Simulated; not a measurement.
# HfGeRu: from a guess to a relaxed structure

Where does this trial cell of HfGeRu go when cell and atoms are let free?

Method: DFT PBE, scalar-relativistic, plane waves, PAW.

### 1 Starting point

Symmetry: Pmmm, No. 47, orthorhombic system. The conventional cell has a = 3.849 Å, b = 3.927 Å, c = 4.178 Å, α = 90.00°, β = 90.00°, γ = 90.00°. Hf (site symmetry mmm) has 2 Ge at 1.96 Å as nearest neighbours. Around Ge (site symmetry mmm) lie 2 Ru at 1.92 Å and 2 Hf at 1.96 Å. Ru (site symmetry mmm) has 2 Ge at 1.92 Å as nearest neighbours.

Structure file:

```xyz
3
Lattice="3.8488 0.0000 0.0000 0.0000 3.9266 0.0000 0.0000 0.0000 4.1780" Properties=species:S:1:pos:R:3 pbc="T T T"
Hf    1.9244    0.0000    0.0000
Ge    1.9244    1.9633    0.0000
Ru    0.0000    1.9633    0.0000
```

A structure generator made this guess: random cell by space group and Wyckoff sites (Pmmm, No. 47). The dimensions are guesses.

### 2 Probe: one point on a coarse mesh

Input file input.yaml:

```yaml
crystal:
  lattice:
    - [3.84882694, 0.0, 0.0]
    - [0.0, 3.92662065, 0.0]
    - [0.0, 0.0, 4.17797576]
  atoms:
    - { symbol: Hf, position: [0.5, 0.0, 0.0] }
    - { symbol: Ge, position: [0.5, 0.5, 0.0] }
    - { symbol: Ru, position: [0.0, 0.5, 0.0] }
basis:
  ecutwfc: 420
kpoints:
  mp_grid: { grid: [4, 4, 4] }
hamiltonian:
  xc: pbe
scf:
  occupations: { method: gaussian, width: 0.1 }
  lower_state_search: "off"
output:
  forces: true
  stress: true
  eigenvalues: true
```

On the command line:

```
dft run input.yaml --threads 1 --pin off --max-ram 2560MiB --backend cpu --events-out ev --progress --plain --runs-dir out
```

The log of the run, shortened:

```text
[...]
SCF converged after 9 iterations
Free energy (F): -25878.712948 eV
[...]
E sigma→0 (E₀):  -25878.700679 eV
Entropy (-TS):   -0.024538 eV (-8.179 meV/atom)
Fermi energy:    14.141463 eV
[...]
--- Forces (eV/Å), atoms counted from 1 ---
  atom   1  Hf     0.00000000     0.00000000     0.00000000
  atom   2  Ge     0.00000000     0.00000000     0.00000000
  atom   3  Ru     0.00000000     0.00000000     0.00000000
[...]
--- Stress (GPa, compression-positive) ---
      134.647756       0.000000       0.000000
        0.000000     172.253121       0.000000
        0.000000       0.000000      -4.033676
  P = ⅓ Tr σ = 100.9557 GPa (1009.557 kbar)
--- Band table (eV; the first three rows and the last of 27) ---
[...]
```

Run time: 4.3 s. Hardware: 1 thread of Intel Xeon Platinum 8259CL at 2.50GHz (Skylake/Cascade Lake), shared host; peak memory 0.44 GiB.

Read-out: pressure 101.0 GPa, largest force 0.00 eV/Å, gap on this mesh none (metal). A guess like this is first relaxed loosely on the coarse mesh.

### 3 Rough relaxation on the coarse mesh

Changes to input.yaml since step 2:

```diff
@@ -22 +22,6 @@
   eigenvalues: true
+relax:
+  adjacent_minimum: "off"
+  f_tol: 0.04
+  max_steps: 70
+  cell: { stress_tol: 0.4 }
```

On the command line:

```
dft run input.yaml --threads 1 --pin off --max-ram 2560MiB --backend cpu --events-out ev --progress --plain --runs-dir out
```

The log of the run:

```text
Warning: RAYON_NUM_THREADS=1 ignored (pool sized by the plan → 1); use --threads N
Engine: dft, x86_64-unknown-linux-gnu
Pseudopotentials: kind: paw
Pseudopotential: Hf, paw, valence charge 26, recommended cutoff 420 eV (normal), Hf.paw
Pseudopotential: Ge, paw, valence charge 14, recommended cutoff 420 eV (normal), Ge.paw
Pseudopotential: Ru, paw, valence charge 16, recommended cutoff 420 eV (normal), Ru.paw
Functional definition: PBE
  parameter kappa = 0.804
  parameter beta = 0.06672455060314922
  exchange = pbe_x(kappa = kappa, mu = beta*pi^2/3)
  correlation = pbe_c(beta = beta)
Crystal: 3 atoms, lattice volume = 63.141 Å³
Basis set: ecut = 420 eV, 1261 PW (Γ), exchange–correlation on 54×54×60 points (8 copies of the dense FFT grid, shifted against one another)
Bands: 34, of which v1, the nominal top of the filled ones, is band 28 counted from 1 (27 counted from 0)
Symmetry: 8 space group operations
Space group: Pmmm (ITA 47), of the structure as read, at distance tolerance 4.0e-5 Å
k-points: 27 of 64
Non-local potential: Hf, projectors of the file, l = 0: 3, l = 1: 2, l = 2: 2, l = 3: 3
Non-local potential: Ge, projectors of the file, l = 0: 2, l = 1: 2, l = 2: 3, l = 3: 1
Non-local potential: Ru, projectors of the file, l = 0: 3, l = 1: 2, l = 2: 2, l = 3: 1
PAW form: soft (Blöchl's): semilocal exchange-correlation on the pseudo side does not see the compensation charge
PAW one-centre angular grid: Hf, 590 points (default); XC on 64 Gauss nodes
PAW one-centre angular grid: Ge, 590 points (default); XC on 64 Gauss nodes
PAW one-centre angular grid: Ru, 590 points (default); XC on 64 Gauss nodes
Initial density: superposition of atomic densities (neutral atoms: chi_scale 0, normalization atom), corrected by the library's trained network
Initial wavefunctions: pseudopotential atomic-orbital guess
Functional: x = pbe(κ = 0.804, μ = 0.2195149727645171), c = pbe(β = 0.06672455060314922)
SCF iter   1: F=—  HF=-25878.717326 eV  |F-HF|=—  |Δ(HF+E_count)|=         —  Δρ=1.39e-2  dr2=1.19e-1  ethr=1.77e-3  ⟨swp⟩=5.6  Hψ=3585  notcnv=0
preconditioner: auto → LDOS  [metal: Δε(μ)=0.002 eV  Ē_g=17.293 eV  σ=0.100 eV  W_gap=0.01  n_scr=18 (ndim 8)  ℏωp=31.7 eV  f_vac=0.182  D(μ)=4.59/eV (n_scr^D=52)  β→1.0]
SCF iter   2: F=—  HF=-25878.717109 eV  |F-HF|=—  |Δ(HF+E_count)|=   2.16e-4  Δρ=5.29e-3  dr2=1.36e-2  ethr=2.13e-4  ⟨swp⟩=2.1  Hψ=1891  notcnv=0  defer=15
SCF iter   3: F=—  HF=-25878.714184 eV  |F-HF|=—  |Δ(HF+E_count)|=   2.93e-3  Δρ=2.97e-3  dr2=3.37e-3  ethr=2.43e-5  ⟨swp⟩=2.0  Hψ=1657  notcnv=0  defer=15
SCF iter   4: F=—  HF=-25878.713062 eV  |F-HF|=—  |Δ(HF+E_count)|=   1.12e-3  Δρ=1.17e-3  dr2=8.69e-4  ethr=6.02e-6  ⟨swp⟩=2.1  Hψ=1447  notcnv=0  defer=15
SCF iter   5: F=—  HF=-25878.712953 eV  |F-HF|=—  |Δ(HF+E_count)|=   1.09e-4  Δρ=3.40e-4  dr2=5.92e-5  ethr=1.55e-6  ⟨swp⟩=2.0  Hψ=1283  notcnv=0  defer=15
SCF iter   6: F=—  HF=-25878.712953 eV  |F-HF|=—  |Δ(HF+E_count)|=   4.31e-7  Δρ=1.48e-4  dr2=1.70e-5  ethr=1.06e-7  ⟨swp⟩=2.0  Hψ=1580  notcnv=0  defer=15
SCF iter   7: F=—  HF=-25878.712950 eV  |F-HF|=—  |Δ(HF+E_count)|=   3.08e-6  Δρ=7.61e-5  dr2=3.51e-6  ethr=3.03e-8  ⟨swp⟩=2.0  Hψ=1538  notcnv=0  defer=15
SCF iter   8: F=—  HF=-25878.712948 eV  |F-HF|=—  |Δ(HF+E_count)|=   1.44e-6  Δρ=2.28e-5  dr2=2.78e-7  ethr=6.27e-9  ⟨swp⟩=2.0  Hψ=1424  notcnv=0  defer=15
SCF iter   9: F=-25878.712948 eV  HF=-25878.712948 eV  |F-HF|=6.74e-8  |Δ(HF+E_count)|=   6.82e-8  Δρ=1.02e-5  dr2=9.08e-8  ethr=1.79e-10  ⟨swp⟩=8.6  Hψ=4247  notcnv=0
SCF 1 converged in 9 iterations: F = -25878.712948 eV  dr2 = 9.08e-8
relax step   1: F+E_penalty+E_count = -25878.71294823 eV  Δ(F+E_penalty+E_count) = +0.000e0 eV  max|allowed force component| = 3.155e-30 eV/Å  Δτ_max = 0.0000 Å  P = +100.956 GPa  Ω = 63.141 Å³  (9 SCF iters, dr2 threshold 1.00e-7 eV, accepted)
[... from here on, the SCF cycles and remarks between the steps are left out ...]
relax step   2: F+E_penalty+E_count = -25883.13116701 eV  Δ(F+E_penalty+E_count) = -4.418e0 eV  max|allowed force component| = 1.657e-29 eV/Å  Δτ_max = 0.0000 Å  P = +65.193 GPa  Ω = 68.606 Å³  energy of the carried Pulay correction = -7.803e-3 eV  (8 SCF iters, dr2 threshold 3.00e-7 eV, accepted)
relax step   3: F+E_penalty+E_count = -25886.12634077 eV  Δ(F+E_penalty+E_count) = -2.995e0 eV  max|allowed force component| = 8.625e-29 eV/Å  Δτ_max = 0.0000 Å  P = +39.851 GPa  Ω = 73.976 Å³  energy of the carried Pulay correction = -1.517e-2 eV  (9 SCF iters, dr2 threshold 3.00e-7 eV, accepted)
relax step   4: F+E_penalty+E_count = -25887.99145071 eV  Δ(F+E_penalty+E_count) = -1.865e0 eV  max|allowed force component| = 4.207e-30 eV/Å  Δτ_max = 0.0000 Å  P = +22.850 GPa  Ω = 78.522 Å³  energy of the carried Pulay correction = -2.155e-2 eV  (7 SCF iters, dr2 threshold 3.00e-7 eV, accepted)
relax step   5: F+E_penalty+E_count = -25889.16098124 eV  Δ(F+E_penalty+E_count) = -1.170e0 eV  max|allowed force component| = 1.893e-29 eV/Å  Δτ_max = 0.0000 Å  P = +9.983 GPa  Ω = 81.635 Å³  energy of the carried Pulay correction = -2.669e-2 eV  (7 SCF iters, dr2 threshold 3.00e-7 eV, accepted)
relax step   6: F+E_penalty+E_count = -25889.84634931 eV  Δ(F+E_penalty+E_count) = -6.854e-1 eV  max|allowed force component| = 3.155e-30 eV/Å  Δτ_max = 0.0000 Å  P = +2.267 GPa  Ω = 81.267 Å³  energy of the carried Pulay correction = -2.855e-2 eV  (7 SCF iters, dr2 threshold 3.00e-7 eV, accepted)
relax step   7: F+E_penalty+E_count = -25890.29482387 eV  Δ(F+E_penalty+E_count) = -4.485e-1 eV  max|allowed force component| = 0.000e0 eV/Å  Δτ_max = 0.0000 Å  P = -1.233 GPa  Ω = 78.759 Å³  energy of the carried Pulay correction = -2.774e-2 eV  (8 SCF iters, dr2 threshold 3.00e-7 eV, accepted)
relax step   8: F+E_penalty+E_count = -25890.69530279 eV  Δ(F+E_penalty+E_count) = -4.005e-1 eV  max|allowed force component| = 1.795e-29 eV/Å  Δτ_max = 0.0000 Å  P = -2.822 GPa  Ω = 75.267 Å³  energy of the carried Pulay correction = -2.553e-2 eV  (9 SCF iters, dr2 threshold 3.00e-7 eV, accepted)
relax step   9: F+E_penalty+E_count = -25891.04578762 eV  Δ(F+E_penalty+E_count) = -3.505e-1 eV  max|allowed force component| = 1.788e-29 eV/Å  Δτ_max = 0.0000 Å  P = -2.652 GPa  Ω = 71.275 Å³  energy of the carried Pulay correction = -2.238e-2 eV  (9 SCF iters, dr2 threshold 3.00e-7 eV, accepted)
relax step  10: F+E_penalty+E_count = -25891.27948435 eV  Δ(F+E_penalty+E_count) = -2.337e-1 eV  max|allowed force component| = 2.104e-30 eV/Å  Δτ_max = 0.0000 Å  P = -0.758 GPa  Ω = 67.089 Å³  energy of the carried Pulay correction = -1.865e-2 eV  (9 SCF iters, dr2 threshold 3.00e-7 eV, accepted)
relax step  11: F+E_penalty+E_count = -25891.34077546 eV  Δ(F+E_penalty+E_count) = -6.129e-2 eV  max|allowed force component| = 1.578e-29 eV/Å  Δτ_max = 0.0000 Å  P = -0.946 GPa  Ω = 65.609 Å³  energy of the carried Pulay correction = -1.731e-2 eV  (7 SCF iters, dr2 threshold 3.00e-7 eV, accepted)
relax step  12: F+E_penalty+E_count = -25891.37185261 eV  Δ(F+E_penalty+E_count) = -3.108e-2 eV  max|allowed force component| = 1.998e-29 eV/Å  Δτ_max = 0.0000 Å  P = +0.757 GPa  Ω = 61.734 Å³  energy of the carried Pulay correction = -1.346e-2 eV  (8 SCF iters, dr2 threshold 3.00e-7 eV, accepted)
relax step  13: F+E_penalty+E_count = -25891.37629341 eV  Δ(F+E_penalty+E_count) = -4.441e-3 eV  max|allowed force component| = 9.933e-29 eV/Å  Δτ_max = 0.0000 Å  P = -0.232 GPa  Ω = 62.908 Å³  energy of the carried Pulay correction = -1.458e-2 eV  (8 SCF iters, dr2 threshold 3.00e-7 eV, accepted)
relax step  14: F+E_penalty+E_count = -25891.37721384 eV  Δ(F+E_penalty+E_count) = -9.204e-4 eV  max|allowed force component| = 7.573e-29 eV/Å  Δτ_max = 0.0000 Å  P = +0.157 GPa  Ω = 63.041 Å³  energy of the carried Pulay correction = -1.472e-2 eV  (7 SCF iters, dr2 threshold 3.00e-7 eV, accepted)
relax step  15: F+E_penalty+E_count = -25891.37184525 eV  Δ(F+E_penalty+E_count) = +5.369e-3 eV  max|allowed force component| = 7.363e-30 eV/Å  Δτ_max = 0.0000 Å  P = +0.532 GPa  Ω = 63.945 Å³  energy of the carried Pulay correction = -1.564e-2 eV  (8 SCF iters, rejected (line search))
relax step  16: F+E_penalty+E_count = -25891.37754883 eV  Δ(F+E_penalty+E_count) = -3.350e-4 eV  max|allowed force component| = 1.578e-29 eV/Å  Δτ_max = 0.0000 Å  P = +0.098 GPa  Ω = 63.240 Å³  energy of the carried Pulay correction = -1.494e-2 eV  (10 SCF iters, accepted)
relax step  17: F+E_penalty+E_count = -25891.35246846 eV  Δ(F+E_penalty+E_count) = +2.508e-2 eV  max|allowed force component| = 1.578e-29 eV/Å  Δτ_max = 0.0000 Å  P = -0.411 GPa  Ω = 65.056 Å³  energy of the carried Pulay correction = -1.675e-2 eV  (9 SCF iters, rejected (line search))
relax step  18: F+E_penalty+E_count = -25891.37793845 eV  Δ(F+E_penalty+E_count) = -3.896e-4 eV  max|allowed force component| = 1.578e-29 eV/Å  Δτ_max = 0.0000 Å  P = +0.117 GPa  Ω = 63.398 Å³  energy of the carried Pulay correction = -1.507e-2 eV  (10 SCF iters, accepted)
relax step  19: F+E_penalty+E_count = -25891.70722090 eV  Δ(F+E_penalty+E_count) = -3.293e-1 eV  max|allowed force component| = 1.998e-29 eV/Å  Δτ_max = 0.0000 Å  P = +6.594 GPa  Ω = 63.398 Å³  stress off target by 1.34e1 GPa  SCF on the basis re-selected at this cell (its energy is not comparable with the rows above)  (9 SCF iters)
relax step  20: F+E_penalty+E_count = -25891.76175512 eV  Δ(F+E_penalty+E_count) = -5.453e-2 eV  max|allowed force component| = 9.887e-29 eV/Å  Δτ_max = 0.0000 Å  P = +4.658 GPa  Ω = 64.207 Å³  energy of the carried Pulay correction = -2.363e-4 eV  (6 SCF iters, dr2 threshold 3.00e-7 eV, accepted)
relax step  21: F+E_penalty+E_count = -25891.82224021 eV  Δ(F+E_penalty+E_count) = -6.049e-2 eV  max|allowed force component| = 2.301e-29 eV/Å  Δτ_max = 0.0000 Å  P = +2.583 GPa  Ω = 64.842 Å³  energy of the carried Pulay correction = -4.521e-4 eV  (7 SCF iters, dr2 threshold 3.00e-7 eV, accepted)
relax step  22: F+E_penalty+E_count = -25891.86790761 eV  Δ(F+E_penalty+E_count) = -4.567e-2 eV  max|allowed force component| = 6.642e-28 eV/Å  Δτ_max = 0.0000 Å  P = +2.501 GPa  Ω = 63.943 Å³  energy of the carried Pulay correction = -2.064e-4 eV  (8 SCF iters, dr2 threshold 3.00e-7 eV, accepted)
relax step  23: F+E_penalty+E_count = -25891.88260641 eV  Δ(F+E_penalty+E_count) = -1.470e-2 eV  max|allowed force component| = 7.400e-28 eV/Å  Δτ_max = 0.0000 Å  P = +0.293 GPa  Ω = 65.212 Å³  energy of the carried Pulay correction = -6.100e-4 eV  (7 SCF iters, dr2 threshold 3.00e-7 eV, accepted)
relax step  24: F+E_penalty+E_count = -25891.88523093 eV  Δ(F+E_penalty+E_count) = -2.625e-3 eV  max|allowed force component| = 1.157e-29 eV/Å  Δτ_max = 0.0000 Å  P = -0.165 GPa  Ω = 65.313 Å³  energy of the carried Pulay correction = -6.467e-4 eV  (6 SCF iters, dr2 threshold 3.00e-7 eV, accepted)
relax step  25: F+E_penalty+E_count = -25891.88657244 eV  Δ(F+E_penalty+E_count) = -1.342e-3 eV  max|allowed force component| = 6.626e-28 eV/Å  Δτ_max = 0.0000 Å  P = +0.030 GPa  Ω = 65.086 Å³  energy of the carried Pulay correction = -5.617e-4 eV  (6 SCF iters, dr2 threshold 3.00e-7 eV, accepted)
relax step  26: F+E_penalty+E_count = -25891.88706774 eV  Δ(F+E_penalty+E_count) = -4.953e-4 eV  max|allowed force component| = 7.063e-28 eV/Å  Δτ_max = 0.0000 Å  P = +0.031 GPa  Ω = 65.086 Å³  stress off target by 1.13e-1 GPa  SCF on the basis re-selected at this cell (its energy is not comparable with the rows above)  (6 SCF iters)
basis re-selected at this cell: Δ(F+E_penalty+E_count) = -4.953e-4 eV, ΔP = +0.001 GPa vs the last step (what re-selecting the basis moved, of the pressure what is left beyond the Pulay correction that the steps carried, after the strain that the cell walked since its last selection, with what the two solves' SCF thresholds leave and, on support functions, any second-order correction that the steps lacked; it is no measure of the basis error at this ecutwfc). The dense FFT grid was sized anew with the basis: this SCF ran on 32×36×18 points, the steps before it on 32×36×20, so part of this shift can come from that change (see relax.cell in the input reference). This SCF's stress stands 1.13e-1 GPa from its target on what of the cell is left free (relax.cell.stress_tol is 4.00e-1 GPa) and its largest allowed force component is 7.06e-28 eV/Å (relax.f_tol is 4.00e-2 eV/Å): within both
SCF converged after 6 iterations
Free energy (F): -25891.887068 eV
Harris-Foulkes:  -25891.887068 eV  (|F-HF|=7.31e-10)
Internal energy: -25891.872156 eV  (E = F + TS)
E sigma→0 (E₀):  -25891.879612 eV
Entropy (-TS):   -0.014911 eV (-4.970 meV/atom)
Fermi energy:    14.196951 eV
--- Per-component energies (eV) ---
  E_band       = -389.715890
  E_kinetic    = 1051.964704
  E_local      = -10517.429105  (includes V_loc(G=0)·N_el)
  E_nonlocal   = -480.622073
  E_hartree    = 4617.542665
  E_xc         = -564.620685
  E_vxc        = -567.927241  (∫ρ·V_xc dr)
  E_paw        = -12407.913339  (= ΣΔE_a)
  E_vpaw       = 889.209843  (= ΣTr[D̂ρ^β])
  E_aug_tail   = 0.000102  (compensation charges beyond the density's cutoff)
  E_ewald      = -7590.794426
  E_smearing   = -0.014911  (= −TS)
  E_closure    = 0.000000  (closes the sum)
  Σ components = -25891.887068   (vs F -25891.887068, Δ=0.00e0)
--- Forces (eV/Å), atoms counted from 1 ---
  atom   1  Hf     0.00000000     0.00000000     0.00000000
  atom   2  Ge    -0.00000000     0.00000000     0.00000000
  atom   3  Ru    -0.00000000    -0.00000000     0.00000000
  max |Σ_I F_I| component: 9.07e-28 eV/Å
--- Stress (GPa, compression-positive) ---
       -0.112786      -0.000000      -0.000000
       -0.000000       0.098419      -0.000000
       -0.000000      -0.000000       0.107488
  P = ⅓ Tr σ = 0.0310 GPa (0.310 kbar)
--- Band table (eV; the first three rows and the last of 27) ---
  k-point 0: bands = ["-58.0704", "-48.5636", "-28.3064", "-27.8187", "-27.7695", "-17.2266", "-17.2073", "-16.2528", "-10.5618", "-10.3124", "-10.2857", "-10.2750", "-10.2369", "1.4271", "1.4482", "1.5675", "1.5805", "1.5920", "1.5970", "1.6032", "2.6124", "9.9646", "10.5638", "11.4616", "11.6796", "11.8393", "11.9552", "14.1358", "14.4919", "15.0557", "15.9742", "17.0054", "18.4200", "19.3883"]
[... 3 lines left out ...]
--- Relaxed structure (24 steps of the walk, 22 accepted, 2 SCFs on fresh bases) ---
  F+E_penalty+E_count = -25891.88706774 eV   max|allowed force component| = 7.063e-28 eV/Å   (the final SCF, on the basis selected at the relaxed cell)
  cell:  # Å, volume = 65.0861 Å³
    - [4.7455399399964024, 0.0, 0.0]
    - [0.0, 5.258590065491535, 0.0]
    - [0.0, 0.0, 2.6081538957745414]
  atoms:
    - { symbol: Hf, position: [0.5, 0.0, 0.0] }
    - { symbol: Ge, position: [0.5, 0.5000000000000001, 0.0] }
    - { symbol: Ru, position: [2.497286998106382e-35, 0.5000000000000001, 0.0] }
```

It took 2 min on 1 thread of Intel Xeon Platinum 8259CL at 2.50GHz (Skylake/Cascade Lake), shared host; peak memory 0.44 GiB.

Step by step:

| step | E - E(step 1) (eV/cell) | largest force component (eV/Å) | pressure (GPa) | volume (Å³) |
| --- | --- | --- | --- | --- |
| 1 | 0.0000 | 0.0000 | 100.96 | 63.14 |
| 2 | -4.4182 | 0.0000 | 65.19 | 68.61 |
| 3 | -7.4134 | 0.0000 | 39.85 | 73.98 |
| 4 | -9.2785 | 0.0000 | 22.85 | 78.52 |
| 5 | -10.4480 | 0.0000 | 9.98 | 81.63 |
| 6 | -11.1334 | 0.0000 | 2.27 | 81.27 |
| 7 | -11.5819 | 0.0000 | -1.23 | 78.76 |
| 8 | -11.9824 | 0.0000 | -2.82 | 75.27 |
| 9 | -12.3328 | 0.0000 | -2.65 | 71.27 |
| 10 | -12.5665 | 0.0000 | -0.76 | 67.09 |
| 11 | -12.6278 | 0.0000 | -0.95 | 65.61 |
| 12 | -12.6589 | 0.0000 | 0.76 | 61.73 |
| 13 | -12.6633 | 0.0000 | -0.23 | 62.91 |
| 14 | -12.6643 | 0.0000 | 0.16 | 63.04 |
| 15 | -12.6589 | 0.0000 | 0.53 | 63.94 |
| 16 | -12.6646 | 0.0000 | 0.10 | 63.24 |
| 17 | -12.6395 | 0.0000 | -0.41 | 65.06 |
| 18 | -12.6650 | 0.0000 | 0.12 | 63.40 |
| 19 | -12.9943 | 0.0000 | 6.59 | 63.40 |
| 20 | -13.0488 | 0.0000 | 4.66 | 64.21 |
| 21 | -13.1093 | 0.0000 | 2.58 | 64.84 |
| 22 | -13.1550 | 0.0000 | 2.50 | 63.94 |
| 23 | -13.1697 | 0.0000 | 0.29 | 65.21 |
| 24 | -13.1723 | 0.0000 | -0.16 | 65.31 |
| 25 | -13.1736 | 0.0000 | 0.03 | 65.09 |
| 26 | -13.1741 | 0.0000 | 0.03 | 65.09 |

Step 1 is the start. Steps 19, 26 each repeat the geometry before them on a plane-wave basis chosen anew, so the energy can jump there without any move. Steps 15, 17 were tried and not accepted.

|  | before | after | change |
| --- | --- | --- | --- |
| a (Å) | 3.849 | 4.746 | +23.3 % |
| b (Å) | 3.927 | 5.259 | +33.9 % |
| c (Å) | 4.178 | 2.608 | -37.6 % |
| volume (Å³/atom) | 21.05 | 21.70 | +3.1 % |
| shortest distance (Å) | 1.924 | 2.373 | +23.3 % |
| space group (0.01 Å) | Pmmm | Pmmm | same |

Forces and stress were held to the start's 8 operations: a distortion of lower symmetry was not tested.

### 4 Another rough relaxation

The end of the coarse run is made exact in the group found at a tolerance of 0.06 Å and reduced to its primitive cell.

Input file input.yaml:

```yaml
crystal:
  lattice:
    - [2.6081538958, 0.0, 0.0]
    - [0.0, 4.74553994, 0.0]
    - [0.0, 0.0, 5.2585900655]
  atoms:
    - { symbol: Hf, position: [0.0, 0.5, 0.0] }
    - { symbol: Ge, position: [0.0, 0.5, 0.5] }
    - { symbol: Ru, position: [0.0, 0.0, 0.5] }
basis:
  ecutwfc: 420
kpoints:
  mp_grid: { grid: [6, 4, 4] }
hamiltonian:
  xc: pbe
scf:
  occupations: { method: gaussian, width: 0.1 }
  lower_state_search: "off"
output:
  forces: true
  stress: true
  eigenvalues: true
relax:
  adjacent_minimum: "off"
  f_tol: 0.04
  max_steps: 70
  cell: { stress_tol: 0.4 }
```

On the command line:

```
dft run input.yaml --threads 1 --pin off --max-ram 2560MiB --backend cpu --events-out ev --progress --plain --runs-dir out
```

The log of the run, shortened:

```text
[...]
relax step   6: F+E_penalty+E_count = -25891.98968493 eV  Δ(F+E_penalty+E_count) = -1.311e-3 eV  max|allowed force component| = 1.315e-31 eV/Å  Δτ_max = 0.0000 Å  P = +0.022 GPa  Ω = 68.061 Å³  stress off target by 7.38e-2 GPa  SCF on the basis re-selected at this cell (its energy is not [...]
SCF converged after 6 iterations
Free energy (F): -25891.989685 eV
[...]
E sigma→0 (E₀):  -25891.978669 eV
Entropy (-TS):   -0.022032 eV (-7.344 meV/atom)
Fermi energy:    13.222799 eV
[...]
--- Forces (eV/Å), atoms counted from 1 ---
  atom   1  Hf     0.00000000     0.00000000     0.00000000
  atom   2  Ge     0.00000000     0.00000000     0.00000000
  atom   3  Ru    -0.00000000     0.00000000     0.00000000
[...]
--- Stress (GPa, compression-positive) ---
        0.073808       0.000000       0.000000
        0.000000       0.015136       0.000000
        0.000000       0.000000      -0.021455
  P = ⅓ Tr σ = 0.0225 GPa (0.225 kbar)
--- Band table (eV; the first three rows and the last of 36) ---
[...]
--- Relaxed structure (5 steps of the walk, 4 accepted, 1 SCFs on fresh bases) ---
  F+E_penalty+E_count = -25891.98968493 eV   max|allowed force component| = 1.315e-31 eV/Å   (the final SCF, on the basis selected at the relaxed cell)
  cell:  # Å, volume = 68.0614 Å³
    - [2.7925924927159107, 0.0, 0.0]
    - [0.0, 4.623181873920343, 0.0]
    - [0.0, 0.0, 5.271721940138054]
  atoms:
    - { symbol: Hf, position: [0.0, 0.5, 0.0] }
    - { symbol: Ge, position: [0.0, 0.5, 0.5] }
    - { symbol: Ru, position: [0.0, 0.0, 0.5] }
```

It took 33 s on 1 thread of Intel Xeon Platinum 8259CL at 2.50GHz (Skylake/Cascade Lake), shared host; peak memory 0.48 GiB.

(Part 1 of 2 ends here.)
